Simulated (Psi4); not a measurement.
**SCS-MP2/6-311++G(2d,2p) (Cholesky decomposition) run of H2K2 ((KH)2 ring)**

Aim: the vertical singlet–triplet gap of H2K2 ((KH)2 ring) at SCS-MP2/6-311++G(2d,2p) (Cholesky decomposition), from 2 runs. 

The results are computed with Psi4 1.11.

## Step 1: The structure to begin with

H2K2: 4 atoms, total charge 0, spin state singlet. Geometry: a GFN2-xTB relaxation, a rough one for these elements and not checked as a minimum.

Bond lengths: K1–H2 2.287 Å, H2–K3 2.110 Å, K1–H4 2.110 Å, K3–H4 2.287 Å. Angles: K1–H2–K3 96.8°, K1–H4–K3 96.8°, H2–K1–H4 83.2°, H2–K3–H4 83.2°.

## Step 2: A single-point energy at SCS-MP2/6-311++G(2d,2p) (Cholesky decomposition)

The input, h2k2.inp:

```
memory 1600 mb

molecule {
  K      1.89717165     1.58805025     1.88445379
  H      0.10323574     1.85848895    -2.03893890
  K     -1.89787084    -1.58780458    -1.88407584
  H     -0.10253654    -1.85873462     2.03856095
  units au
}

set globals {
  basis 6-311++G(2d,2p)
  reference rhf
  scf_type cd
  freeze_core true
  mp2_type df
}

e_tot = energy("scs-mp2")
print_variables()
```

The run is started by

```
$ psi4 -i h2k2.inp -o h2k2.out -n 1
```

h2k2.out:

```text
Psi4 1.11 release

   => Loading Basis Set <=

    Name: 6-311++G(2D,2P)
    Role: ORBITAL
    Keyword: BASIS

         ---------------------------------------------------------
                                   SCF
                              RHF Reference
                        1 Threads,   1525 MiB Core
         ---------------------------------------------------------

  ==> Geometry <==

    Molecular point group: c1
    Full point group: C1

    Geometry (in Bohr), charge = 0, multiplicity = 1:

       Center              X                  Y                   Z               Mass
    ------------   -----------------  -----------------  -----------------  -----------------
         K            1.897503615797     1.587933609218     1.884274344469    38.963706486400
         H            0.103567705797     1.858372309218    -2.039118345531     1.007825032230
         K           -1.897538874203    -1.587921220782    -1.884255285531    38.963706486400
         H           -0.102204574203    -1.858851260782     2.038381504469     1.007825032230

  Running in c1 symmetry.

  Rotational constants: A =      3.94504  B =      0.07986  C =      0.07827 [cm^-1]
  Rotational constants: A = 118269.24704  B =   2394.00093  C =   2346.50312 [MHz]
  Nuclear repulsion =   76.538128657608027

[... 60 lines left out ...]
                        Total Energy        Delta E     RMS |[F,P]|
[... 4 lines left out ...]
   @RHF iter   3: -1199.39413872392720   -4.23466e-03   1.09856e-04 DIIS/ADIIS
[... 3 lines left out ...]
   @RHF iter   7: -1199.39423468216046   -2.95095e-08   2.01787e-07 DIIS
[... 27 lines left out ...]
    Final Occupation by Irrep:
[... 11 lines left out ...]
    Two-Electron Energy =                 528.8368093048148921
[... 17 lines left out ...]
 Dipole Z            :          0.0009637           -0.0003747            0.0005889
[... 72 lines left out ...]
  E_CONVERGENCE                 => 1e-06           !
[... 49 lines left out ...]
  PCG_CONVERGENCE               => (empty)
[... 72 lines left out ...]
	SOS-MP2 Total Energy (a.u.)        : -1199.45294551673987
[... 4 lines left out ...]
	MP2 Total Energy (a.u.)            : -1199.44378603522819
[... 28 lines left out ...]
  "SCS(N)-MP2 TOTAL ENERGY"              =>   -1199.395335840197
[... 7 lines left out ...]
  "SOS-PI-MP2 TOTAL ENERGY"              =>   -1199.462730655674
[... 2 lines left out ...]
  Array Variable Map:
  ----------------------------------------------------------------------------
  "CURRENT DIPOLE"                       =>      -0.001058342841 ... 0.000588949912 1 by 3
  "SCF DIPOLE"                           =>      -0.001058342841 ... 0.000588949912 1 by 3
  "SCF TOTAL ENERGIES"                   =>   -1198.909401870533 ... -1199.394234683133 1 by 10

    Psi4 run time: 0:00:06.93
```

Wall time 8.1 s (1 thread of Intel Xeon 6975P-C (Granite Rapids), shared host); peak memory 0.9 GiB.

## Step 3: The triplet

The input, input.dat:

```
memory 1600 MB

molecule {
  0 3
  K      1.003940     0.840360     0.997210
  H      0.054630     0.983470    -1.078960
  K     -1.004310    -0.840230    -0.997010
  H     -0.054260    -0.983600     1.078760
}

set globals {
  basis 6-311++G(2d,2p)
  reference uhf
  scf_type cd
  freeze_core true
  mp2_type df
}

E, wfn = energy("scs-mp2", return_wfn=True)
```

The run is started by

```
$ psi4 input.dat output.dat -n 1
```

output.dat (excerpt; [...] marks lines left out):

```text
[...]
  Running in c1 symmetry.
[...]
  Nuclear repulsion =   76.538128622465663
[...]
   @UHF iter   2: -1199.25433516523435   -3.78271e-02   8.76555e-04 DIIS/ADIIS
[...]
   @UHF iter  22: -1199.26534438913927    5.68434e-11   7.31428e-09 DIIS
[...]
	SCS-MP2 Total Energy (a.u.)        : -1199.30303780185818
	SOS-MP2 Total Energy (a.u.)        : -1199.30254189172433
	SCSN-MP2 Total Energy (a.u.)       : -1199.26796279464611
[...]
	SOS-PI-MP2 Total Energy (a.u.)     : -1199.30874147548843
[...]
	MP2 Total Energy (a.u.)            : -1199.29783003836178
[...]
```

It took 11 s on 1 thread of Intel Xeon 6975P-C (Granite Rapids), shared host; peak memory 0.9 GiB.

## Step 4: What came out

Level: SCS-MP2/6-311++G(2d,2p) (Cholesky decomposition), 18 core orbitals frozen.

| quantity | value |
| --- | --- |
| singlet: total energy | -1199.45315 Eh |
| singlet: HOMO energy (Hartree–Fock orbitals) | -6.94 eV |
| singlet: LUMO energy (Hartree–Fock orbitals) | 0.14 eV |
| singlet: HOMO–LUMO gap (Hartree–Fock orbitals) | 7.08 eV |
| singlet: correlation energy (18 core orbitals frozen) | -58.9 mEh |
| triplet: total energy | -1199.30304 Eh |
| triplet: HOMO energy (Hartree–Fock orbitals) (highest over α and β) | -2.32 eV |
| triplet: LUMO energy (Hartree–Fock orbitals) (lowest over α and β) | -1.44 eV |
| triplet: correlation energy (18 core orbitals frozen) | -37.7 mEh |
| triplet: ⟨S²⟩ | 2.100 |
| vertical energy of the triplet above the singlet | 4.085 eV |

What this shows: At this shape the triplet lies 4.08 eV (94 kcal/mol) above the singlet.
